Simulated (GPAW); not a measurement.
# TaTe (Pm-3m) in GPAW: a series of runs

One crystal, TaTe, is run at these levels: LDA; tasks: relaxation of cell and atoms.

All numbers are computed with GPAW 26.7.0; they aren't measurements. Logs are shortened: lines on timing, memory, paths and dates and some standing lists are left out, and cuts for length are marked. The log counts tension as positive stress, the text compression.

### Step 1. The structure

Symmetry: Pm-3m, No. 221, cubic system. The conventional cell has a = 3.420 Å, b = 3.420 Å, c = 3.420 Å, α = 90.00°, β = 90.00°, γ = 90.00°. Ta (site symmetry m-3m) has 8 Te at 2.96 Å as nearest neighbours. Te (site symmetry m-3m) is surrounded by 8 Ta at 2.96 Å.

The cell was built by a generator and needn't be a form met in nature.

### Step 2. Relaxation of cell and atoms, LDA, target pressure 10 GPa, at which the enthalpy is minimised

run.py reads:

```python
from ase import Atoms
from ase.filters import FrechetCellFilter
from ase.io import write
from ase.optimize import BFGS
from ase.units import GPa
from gpaw import GPAW, PW

atoms = Atoms(['Ta', 'Te'],
              cell=[[3.42009, 0.0, 0.0],
                    [0.0, 3.42009, 0.0],
                    [0.0, 0.0, 3.42009]],
              scaled_positions=[[0.5, 0.5, 0.5],
                                [0.0, 0.0, 0.0]],
              pbc=True)

calc = GPAW(mode=PW(600),
            xc='LDA',
            kpts={'size': (8, 8, 8), 'gamma': True},
            occupations={'name': 'fermi-dirac', 'width': 0.05},
            nbands=20,
            convergence={'density': 1e-05, 'forces': 0.0001},
            maxiter=150,
            txt='gpaw.txt')
atoms.calc = calc
opt = BFGS(FrechetCellFilter(atoms, scalar_pressure=10 * GPa), trajectory='relax.traj', logfile='-')
done = opt.run(fmax=0.02, steps=60)
calc.write('gs.gpw')
write('result.traj', atoms)
print('Converged:', done)
print('Cell:', atoms.cell.cellpar().round(4))
print('Volume:', round(atoms.get_volume(), 4))
print(atoms.get_scaled_positions().round(5))
```

Potentials or basis: the program's PAW data sets (release 1.2.1) made for this functional, pw.

The run is started by

```bash
$ OMP_NUM_THREADS=1 python run.py
```

gpaw.txt:

```text
__  _  _
 | _ |_)|_||  |
 |__||  | ||/\| - 26.7.0

Input parameters:
  mode=PW(ecut=600.0),
  convergence={'density': 1e-05, 'forces': 0.0001},
  kpts=MonkhorstPack(size=(8, 8, 8), gamma=True),
  maxiter=150,
  nbands=20,
  occupations=Occupations(name='fermi-dirac', width=0.05),
  xc=XC(name='LDA')

Diagonalizing LCAO Hamiltonian
Converting LCAO to pw mode
   .-------.
  /|       |
 * |       |
 | |  Ta   |
 | .-------.
 |/       /
 Te------*

Atoms  # Å, Bohr magnetons
|   | symbol |        x |        y |        z |    initial magnetic moments |
|---|--------|----------|----------|----------|-----------------------------|
| 0 |     Ta | 1.710045 | 1.710045 | 1.710045 | ( 0.0000,  0.0000,  0.0000) |
| 1 |     Te | 0.000000 | 0.000000 | 0.000000 | ( 0.0000,  0.0000,  0.0000) |

Unit cell  # Å
| periodic |        x |        y |        z |  lengths |    angles |
|----------|----------|----------|----------|----------|-----------|
|      yes | 3.420090 | 0.000000 | 0.000000 | 3.420090 | 90.000000 |
|      yes | 0.000000 | 3.420090 | 0.000000 | 3.420090 | 90.000000 |
|      yes | 0.000000 | 0.000000 | 3.420090 | 3.420090 | 90.000000 |

Number of symmetries: 48
Symmetry operations  # r_c * U_cc + t_c -> r_c
|    | kind |            matrix            |
|----|------|------------------------------|
|  0 |  E   |  1, 0, 0,  0, 1, 0,  0, 0, 1 |
|  1 |  σ   |  1, 0, 0,  0, 1, 0,  0, 0,-1 |
|  2 |  σ   |  1, 0, 0,  0, 0, 1,  0, 1, 0 |
|  3 |  C4  |  1, 0, 0,  0, 0, 1,  0,-1, 0 |
|  4 |  C4  |  1, 0, 0,  0, 0,-1,  0, 1, 0 |
|  5 |  σ   |  1, 0, 0,  0, 0,-1,  0,-1, 0 |
|  6 |  σ   |  1, 0, 0,  0,-1, 0,  0, 0, 1 |
|  7 |  C2  |  1, 0, 0,  0,-1, 0,  0, 0,-1 |
|  8 |  σ   |  0, 1, 0,  1, 0, 0,  0, 0, 1 |
|  9 |  C2  |  0, 1, 0,  1, 0, 0,  0, 0,-1 |
| 10 |  C3  |  0, 1, 0,  0, 0, 1,  1, 0, 0 |
| 11 |  S6  |  0, 1, 0,  0, 0, 1, -1, 0, 0 |
| 12 |  S6  |  0, 1, 0,  0, 0,-1,  1, 0, 0 |
| 13 |  C3  |  0, 1, 0,  0, 0,-1, -1, 0, 0 |
| 14 |  C4  |  0, 1, 0, -1, 0, 0,  0, 0, 1 |
| 15 |  S4  |  0, 1, 0, -1, 0, 0,  0, 0,-1 |
[... 203 lines left out ...]
|          2 |       -22.898 |     2.000 |
|          3 |       -22.898 |     2.000 |
|          4 |        -2.857 |     2.000 |
|          5 |         9.247 |     2.000 |
|          6 |         9.247 |     2.000 |
|          7 |        10.556 |     2.000 |
[... 8 lines left out ...]
|         16 |        24.487 |     0.000 |
|         17 |        24.487 |     0.000 |
|        ... |               |           |
|         19 |        27.131 |     0.000 |

No gap
No difference between direct/indirect transitions

Stress tensor  # eV/Ang^3
|         x |         y |        z |
|-----------|-----------|----------|
|  0.055785 | -0.000000 | 0.000000 |
| -0.000000 |  0.055785 | 0.000000 |
|  0.000000 |  0.000000 | 0.055785 |

Forces  # eV/Ang
|       x |        y |       z |
|---------|----------|---------|
| 0.00000 | -0.00000 | 0.00000 |  # Ta   0
| 0.00000 | -0.00000 | 0.00000 |  # Te   1

Interpolating wave functions to new cell

            Ta

       Te

Atoms  # Å, Bohr magnetons
|   | symbol |        x |         y |        z |    initial magnetic moments |
|---|--------|----------|-----------|----------|-----------------------------|
| 0 |     Ta | 1.681409 |  1.681409 | 1.681409 | ( 0.0000,  0.0000,  0.0000) |
| 1 |     Te | 0.000000 | -0.000000 | 0.000000 | ( 0.0000,  0.0000,  0.0000) |

Unit cell  # Å
| periodic |        x |        y |        z |  lengths |    angles |
|----------|----------|----------|----------|----------|-----------|
|      yes | 3.362817 | 0.000000 | 0.000000 | 3.362817 | 90.000000 |
|      yes | 0.000000 | 3.362817 | 0.000000 | 3.362817 | 90.000000 |
|      yes | 0.000000 | 0.000000 | 3.362817 | 3.362817 | 90.000000 |

Number of symmetries: 48
Symmetry operations  # r_c * U_cc + t_c -> r_c
|    | kind |            matrix            |
|----|------|------------------------------|
|  0 |  E   |  1, 0, 0,  0, 1, 0,  0, 0, 1 |
|  1 |  σ   |  1, 0, 0,  0, 1, 0,  0, 0,-1 |
|  2 |  σ   |  1, 0, 0,  0, 0, 1,  0, 1, 0 |
|  3 |  C4  |  1, 0, 0,  0, 0, 1,  0,-1, 0 |
|  4 |  C4  |  1, 0, 0,  0, 0,-1,  0, 1, 0 |
|  5 |  σ   |  1, 0, 0,  0, 0,-1,  0,-1, 0 |
|  6 |  σ   |  1, 0, 0,  0,-1, 0,  0, 0, 1 |
|  7 |  C2  |  1, 0, 0,  0,-1, 0,  0, 0,-1 |
|  8 |  σ   |  0, 1, 0,  1, 0, 0,  0, 0, 1 |
|  9 |  C2  |  0, 1, 0,  1, 0, 0,  0, 0,-1 |
| 10 |  C3  |  0, 1, 0,  0, 0, 1,  1, 0, 0 |
| 11 |  S6  |  0, 1, 0,  0, 0, 1, -1, 0, 0 |
| 12 |  S6  |  0, 1, 0,  0, 0,-1,  1, 0, 0 |
| 13 |  C3  |  0, 1, 0,  0, 0,-1, -1, 0, 0 |
| 14 |  C4  |  0, 1, 0, -1, 0, 0,  0, 0, 1 |
| 15 |  S4  |  0, 1, 0, -1, 0, 0,  0, 0,-1 |
[... 203 lines left out ...]
|          2 |       -21.995 |     2.000 |
|          3 |       -21.995 |     2.000 |
|          4 |        -2.456 |     2.000 |
|          5 |         9.813 |     2.000 |
|          6 |         9.813 |     2.000 |
|          7 |        11.375 |     2.000 |
[... 8 lines left out ...]
|         16 |        25.351 |     0.000 |
|         17 |        25.351 |     0.000 |
|        ... |               |           |
|         19 |        28.645 |     0.000 |

No gap
No difference between direct/indirect transitions

Stress tensor  # eV/Ang^3
|         x |         y |        z |
|-----------|-----------|----------|
|  0.010959 | -0.000000 | 0.000000 |
| -0.000000 |  0.010959 | 0.000000 |
|  0.000000 |  0.000000 | 0.010959 |

Forces  # eV/Ang
|       x |       y |       z |
|---------|---------|---------|
| 0.00000 | 0.00000 | 0.00000 |  # Ta   0
| 0.00000 | 0.00000 | 0.00000 |  # Te   1

Interpolating wave functions to new cell

            Ta

       Te

Atoms  # Å, Bohr magnetons
|   | symbol |        x |         y |         z |    initial magnetic moments |
|---|--------|----------|-----------|-----------|-----------------------------|
| 0 |     Ta | 1.641024 |  1.641024 |  1.641024 | ( 0.0000,  0.0000,  0.0000) |
| 1 |     Te | 0.000000 | -0.000000 | -0.000000 | ( 0.0000,  0.0000,  0.0000) |

Unit cell  # Å
| periodic |        x |        y |        z |  lengths |    angles |
|----------|----------|----------|----------|----------|-----------|
|      yes | 3.282048 | 0.000000 | 0.000000 | 3.282048 | 90.000000 |
|      yes | 0.000000 | 3.282048 | 0.000000 | 3.282048 | 90.000000 |
|      yes | 0.000000 | 0.000000 | 3.282048 | 3.282048 | 90.000000 |

Number of symmetries: 48
Symmetry operations  # r_c * U_cc + t_c -> r_c
|    | kind |            matrix            |
|----|------|------------------------------|
|  0 |  E   |  1, 0, 0,  0, 1, 0,  0, 0, 1 |
|  1 |  σ   |  1, 0, 0,  0, 1, 0,  0, 0,-1 |
|  2 |  σ   |  1, 0, 0,  0, 0, 1,  0, 1, 0 |
|  3 |  C4  |  1, 0, 0,  0, 0, 1,  0,-1, 0 |
|  4 |  C4  |  1, 0, 0,  0, 0,-1,  0, 1, 0 |
|  5 |  σ   |  1, 0, 0,  0, 0,-1,  0,-1, 0 |
|  6 |  σ   |  1, 0, 0,  0,-1, 0,  0, 0, 1 |
|  7 |  C2  |  1, 0, 0,  0,-1, 0,  0, 0,-1 |
|  8 |  σ   |  0, 1, 0,  1, 0, 0,  0, 0, 1 |
|  9 |  C2  |  0, 1, 0,  1, 0, 0,  0, 0,-1 |
| 10 |  C3  |  0, 1, 0,  0, 0, 1,  1, 0, 0 |
| 11 |  S6  |  0, 1, 0,  0, 0, 1, -1, 0, 0 |
| 12 |  S6  |  0, 1, 0,  0, 0,-1,  1, 0, 0 |
| 13 |  C3  |  0, 1, 0,  0, 0,-1, -1, 0, 0 |
| 14 |  C4  |  0, 1, 0, -1, 0, 0,  0, 0, 1 |
| 15 |  S4  |  0, 1, 0, -1, 0, 0,  0, 0,-1 |
[... 203 lines left out ...]
|          2 |       -20.639 |     2.000 |
|          3 |       -20.639 |     2.000 |
|          4 |        -1.851 |     2.000 |
|          5 |        10.660 |     2.000 |
|          6 |        10.660 |     2.000 |
|          7 |        12.632 |     2.000 |
[... 8 lines left out ...]
|         16 |        26.639 |     0.000 |
|         17 |        26.639 |     0.000 |
|        ... |               |           |
|         19 |        30.929 |     0.000 |

No gap
No difference between direct/indirect transitions

Stress tensor  # eV/Ang^3
|         x |         y |         z |
|-----------|-----------|-----------|
| -0.074841 |  0.000000 |  0.000000 |
|  0.000000 | -0.074841 |  0.000000 |
|  0.000000 |  0.000000 | -0.074841 |

Forces  # eV/Ang
|        x |        y |        z |
|----------|----------|----------|
|  0.00000 |  0.00000 | -0.00000 |  # Ta   0
| -0.00000 | -0.00000 |  0.00000 |  # Te   1

Interpolating wave functions to new cell

            Ta

       Te

Atoms  # Å, Bohr magnetons
|   | symbol |        x |         y |         z |    initial magnetic moments |
|---|--------|----------|-----------|-----------|-----------------------------|
| 0 |     Ta | 1.646460 |  1.646460 |  1.646460 | ( 0.0000,  0.0000,  0.0000) |
| 1 |     Te | 0.000000 | -0.000000 | -0.000000 | ( 0.0000,  0.0000,  0.0000) |

Unit cell  # Å
| periodic |         x |         y |        z |  lengths |    angles |
|----------|-----------|-----------|----------|----------|-----------|
|      yes |  3.292919 |  0.000000 | 0.000000 | 3.292919 | 90.000000 |
|      yes | -0.000000 |  3.292919 | 0.000000 | 3.292919 | 90.000000 |
|      yes |  0.000000 | -0.000000 | 3.292919 | 3.292919 | 90.000000 |

Number of symmetries: 48
Symmetry operations  # r_c * U_cc + t_c -> r_c
|    | kind |            matrix            |
|----|------|------------------------------|
|  0 |  E   |  1, 0, 0,  0, 1, 0,  0, 0, 1 |
|  1 |  σ   |  1, 0, 0,  0, 1, 0,  0, 0,-1 |
|  2 |  σ   |  1, 0, 0,  0, 0, 1,  0, 1, 0 |
|  3 |  C4  |  1, 0, 0,  0, 0, 1,  0,-1, 0 |
|  4 |  C4  |  1, 0, 0,  0, 0,-1,  0, 1, 0 |
|  5 |  σ   |  1, 0, 0,  0, 0,-1,  0,-1, 0 |
|  6 |  σ   |  1, 0, 0,  0,-1, 0,  0, 0, 1 |
|  7 |  C2  |  1, 0, 0,  0,-1, 0,  0, 0,-1 |
|  8 |  σ   |  0, 1, 0,  1, 0, 0,  0, 0, 1 |
|  9 |  C2  |  0, 1, 0,  1, 0, 0,  0, 0,-1 |
| 10 |  C3  |  0, 1, 0,  0, 0, 1,  1, 0, 0 |
| 11 |  S6  |  0, 1, 0,  0, 0, 1, -1, 0, 0 |
| 12 |  S6  |  0, 1, 0,  0, 0,-1,  1, 0, 0 |
| 13 |  C3  |  0, 1, 0,  0, 0,-1, -1, 0, 0 |
| 14 |  C4  |  0, 1, 0, -1, 0, 0,  0, 0, 1 |
| 15 |  S4  |  0, 1, 0, -1, 0, 0,  0, 0,-1 |
| 16 |  C3  |  0, 0, 1,  1, 0, 0,  0, 1, 0 |
| 17 |  S6  |  0, 0, 1,  1, 0, 0,  0,-1, 0 |
| 18 |  σ   |  0, 0, 1,  0, 1, 0,  1, 0, 0 |
| 19 |  C4  |  0, 0, 1,  0, 1, 0, -1, 0, 0 |
| 20 |  C2  |  0, 0, 1,  0,-1, 0,  1, 0, 0 |
| 21 |  S4  |  0, 0, 1,  0,-1, 0, -1, 0, 0 |
[... 196 lines left out ...]
|          2 |       -20.828 |     2.000 |
|          3 |       -20.828 |     2.000 |
|          4 |        -1.935 |     2.000 |
|          5 |        10.543 |     2.000 |
|          6 |        10.543 |     2.000 |
|          7 |        12.455 |     2.000 |
[... 8 lines left out ...]
|         16 |        26.461 |     0.000 |
|         17 |        26.461 |     0.000 |
|        ... |               |           |
|         19 |        30.611 |     0.000 |

No gap
No difference between direct/indirect transitions

Stress tensor  # eV/Ang^3
|         x |         y |         z |
|-----------|-----------|-----------|
| -0.061506 | -0.000000 |  0.000000 |
| -0.000000 | -0.061506 |  0.000000 |
|  0.000000 |  0.000000 | -0.061506 |

Forces  # eV/Ang
|       x |       y |       z |
|---------|---------|---------|
| 0.00000 | 0.00000 | 0.00000 |  # Ta   0
| 0.00000 | 0.00000 | 0.00000 |  # Te   1

# Writing to gs.gpw (mode='')
```

It took 67 s on 1 thread of Intel Xeon at 2.50GHz (Skylake/Cascade Lake), shared host; peak memory 0.21 GiB.

What came out:

| Quantity | Value |
| --- | --- |
| Free energy | -14.6193 eV |
| Relaxed volume | 17.85 Å³/atom |
| Relaxed cell | a = 3.293 Å, b = 3.293 Å, c = 3.293 Å, α = 90.00°, β = 90.00°, γ = 90.00° |
| Space group after relaxing (to 0.05 Å) | Pm-3m (No. 221) |
| Energy change on relaxing (the enthalpy is what falls) | -8.1 meV/atom |
| Ionic steps | 4 |
| Pressure after relaxing | 9.9 GPa |
| Band gap on the k mesh | none (metal or under the smearing width) |

The path:
| step | energy change (eV) | largest force (eV/Å) | pressure (GPa) | volume (Å³) |
| --- | --- | --- | --- | --- |
| 1 | 0.0000 | 0.0000 | -8.94 | 40.00 |
| 2 | -0.0688 | 0.0000 | -1.76 | 38.03 |
| 3 | 0.0077 | 0.0000 | 11.99 | 35.35 |
| 4 | -0.0161 | 0.0000 | 9.85 | 35.71 |

Final structure:
```xyz
2
Lattice="3.2929 0.0000 0.0000 0.0000 3.2929 0.0000 0.0000 0.0000 3.2929" Properties=species:S:1:pos:R:3 pbc="T T T"
Ta    1.6465    1.6465    1.6465
Te    0.0000    0.0000    0.0000
```

Caveat: the real-space grid changes only in steps as the cell moves.

### Step 3. Relaxation of cell and atoms, LDA, target pressure 20 GPa, at which the enthalpy is minimised

Changes to run.py since step 2:

```diff
@@ -24,3 +24,3 @@
 atoms.calc = calc
-opt = BFGS(FrechetCellFilter(atoms, scalar_pressure=10 * GPa), trajectory='relax.traj', logfile='-')
+opt = BFGS(FrechetCellFilter(atoms, scalar_pressure=20 * GPa), trajectory='relax.traj', logfile='-')
 done = opt.run(fmax=0.02, steps=60)
```

Potentials or basis: the program's PAW data sets (release 1.2.1) made for this functional, pw.

The run is started by

```bash
$ OMP_NUM_THREADS=1 python run.py
```

gpaw.txt:

```text
__  _  _
 | _ |_)|_||  |
 |__||  | ||/\| - 26.7.0

Input parameters:
  mode=PW(ecut=600.0),
  convergence={'density': 1e-05, 'forces': 0.0001},
  kpts=MonkhorstPack(size=(8, 8, 8), gamma=True),
  maxiter=150,
  nbands=20,
  occupations=Occupations(name='fermi-dirac', width=0.05),
  xc=XC(name='LDA')

Diagonalizing LCAO Hamiltonian
Converting LCAO to pw mode
   .-------.
  /|       |
 * |       |
 | |  Ta   |
 | .-------.
 |/       /
 Te------*

Atoms  # Å, Bohr magnetons
|   | symbol |        x |        y |        z |    initial magnetic moments |
|---|--------|----------|----------|----------|-----------------------------|
| 0 |     Ta | 1.710045 | 1.710045 | 1.710045 | ( 0.0000,  0.0000,  0.0000) |
| 1 |     Te | 0.000000 | 0.000000 | 0.000000 | ( 0.0000,  0.0000,  0.0000) |

Unit cell  # Å
| periodic |        x |        y |        z |  lengths |    angles |
|----------|----------|----------|----------|----------|-----------|
|      yes | 3.420090 | 0.000000 | 0.000000 | 3.420090 | 90.000000 |
|      yes | 0.000000 | 3.420090 | 0.000000 | 3.420090 | 90.000000 |
|      yes | 0.000000 | 0.000000 | 3.420090 | 3.420090 | 90.000000 |

Number of symmetries: 48
Symmetry operations  # r_c * U_cc + t_c -> r_c
|    | kind |            matrix            |
|----|------|------------------------------|
|  0 |  E   |  1, 0, 0,  0, 1, 0,  0, 0, 1 |
|  1 |  σ   |  1, 0, 0,  0, 1, 0,  0, 0,-1 |
|  2 |  σ   |  1, 0, 0,  0, 0, 1,  0, 1, 0 |
[... 1024 lines left out ...]
Converged in 10 steps
Energy contributions relative to reference atoms: (reference = -608559.815725)

Energy contributions:
  Kinetic:          40.954155
  Coulomb:         -32.940381
  Zero:             -0.353487
  External:          0.000000
  Xc:              -22.124671
  Entropy:          -0.019257
  Spinorbit:         0.000000
  ----------------------------
  Free energy:     -14.483641
  Extrapolated:    -14.474013
[... 31 lines left out ...]
Stress tensor  # eV/Ang^3
|         x |         y |         z |
|-----------|-----------|-----------|
| -0.122821 | -0.000000 |  0.000000 |
| -0.000000 | -0.122821 |  0.000000 |
|  0.000000 |  0.000000 | -0.122821 |

Forces  # eV/Ang
|        x |        y |        z |
|----------|----------|----------|
| -0.00000 | -0.00000 | -0.00000 |  # Ta   0
|  0.00000 | -0.00000 | -0.00000 |  # Te   1

Interpolating wave functions to new cell

            Ta

       Te

Atoms  # Å, Bohr magnetons
|   | symbol |        x |        y |         z |    initial magnetic moments |
|---|--------|----------|----------|-----------|-----------------------------|
| 0 |     Ta | 1.622591 | 1.622591 |  1.622591 | ( 0.0000,  0.0000,  0.0000) |
| 1 |     Te | 0.000000 | 0.000000 | -0.000000 | ( 0.0000,  0.0000,  0.0000) |

Unit cell  # Å
| periodic |         x |        y |         z |  lengths |    angles |
|----------|-----------|----------|-----------|----------|-----------|
|      yes |  3.245182 | 0.000000 |  0.000000 | 3.245182 | 90.000000 |
|      yes | -0.000000 | 3.245182 | -0.000000 | 3.245182 | 90.000000 |
|      yes | -0.000000 | 0.000000 |  3.245182 | 3.245182 | 90.000000 |

Number of symmetries: 48
Symmetry operations  # r_c * U_cc + t_c -> r_c
|    | kind |            matrix            |
|----|------|------------------------------|
|  0 |  E   |  1, 0, 0,  0, 1, 0,  0, 0, 1 |
|  1 |  σ   |  1, 0, 0,  0, 1, 0,  0, 0,-1 |
|  2 |  σ   |  1, 0, 0,  0, 0, 1,  0, 1, 0 |
|  3 |  C4  |  1, 0, 0,  0, 0, 1,  0,-1, 0 |
|  4 |  C4  |  1, 0, 0,  0, 0,-1,  0, 1, 0 |
|  5 |  σ   |  1, 0, 0,  0, 0,-1,  0,-1, 0 |
|  6 |  σ   |  1, 0, 0,  0,-1, 0,  0, 0, 1 |
|  7 |  C2  |  1, 0, 0,  0,-1, 0,  0, 0,-1 |
|  8 |  σ   |  0, 1, 0,  1, 0, 0,  0, 0, 1 |
[... 237 lines left out ...]
Forces  # eV/Ang
|       x |       y |       z |
|---------|---------|---------|
| 0.00000 | 0.00000 | 0.00000 |  # Ta   0
| 0.00000 | 0.00000 | 0.00000 |  # Te   1

# Writing to gs.gpw (mode='')
```

stdout:

```text
Step          Energy          fmax
BFGS:    0       -9.611960        3.612741
BFGS:    1      -10.048776        1.989684
BFGS:    2      -10.206099        0.406134
BFGS:    3      -10.212127        0.034378
BFGS:    4      -10.212161        0.000523
Converged: True
Cell: [ 3.2452  3.2452  3.2452 90.     90.     90.    ]
Volume: 34.1757
[[0.5 0.5 0.5]
 [0.  0.  0. ]]
```

It took 1.7 min on 1 thread of Intel Xeon at 2.50GHz (Skylake/Cascade Lake), shared host; peak memory 0.22 GiB.

What came out:

```
Free energy                                            : -14.4783 eV
Relaxed volume                                         : 17.09 Å³/atom
Relaxed cell                                           : a = 3.245 Å, b = 3.245 Å, c = 3.245 Å, α = 90.00°, β = 90.00°, γ = 90.00°
Space group after relaxing (to 0.05 Å)                 : Pm-3m (No. 221)
Energy change on relaxing (the enthalpy is what falls) : +61.8 meV/atom
Ionic steps                                            : 5
Pressure after relaxing                                : 20.0 GPa
Band gap on the k mesh                                 : none (metal or under the smearing width)
```

Step by step:
| step | energy change (eV) | largest force (eV/Å) | pressure (GPa) | volume (Å³) |
| --- | --- | --- | --- | --- |
| 1 | 0.0000 | 0.0000 | -8.94 | 40.00 |
| 2 | -0.0664 | 0.0000 | 2.78 | 37.02 |
| 3 | 0.1921 | 0.0000 | 23.86 | 33.67 |
| 4 | 0.1184 | 0.0000 | 19.68 | 34.22 |
| 5 | 0.1237 | 0.0000 | 20.00 | 34.18 |

Final structure:
```yaml
crystal:
  lattice:
    - [3.24518, 0.00000, 0.00000]
    - [0.00000, 3.24518, 0.00000]
    - [0.00000, 0.00000, 3.24518]
  atoms:
    - { symbol: Ta, position: [0.50000, 0.50000, 0.50000] }
    - { symbol: Te, position: [0.00000, 0.00000, 0.00000] }
```

Caveat: the real-space grid changes only in steps as the cell moves. Spin-orbit coupling is left out, which matters for the levels of Ta, Te.

[end of part 1 of 2]
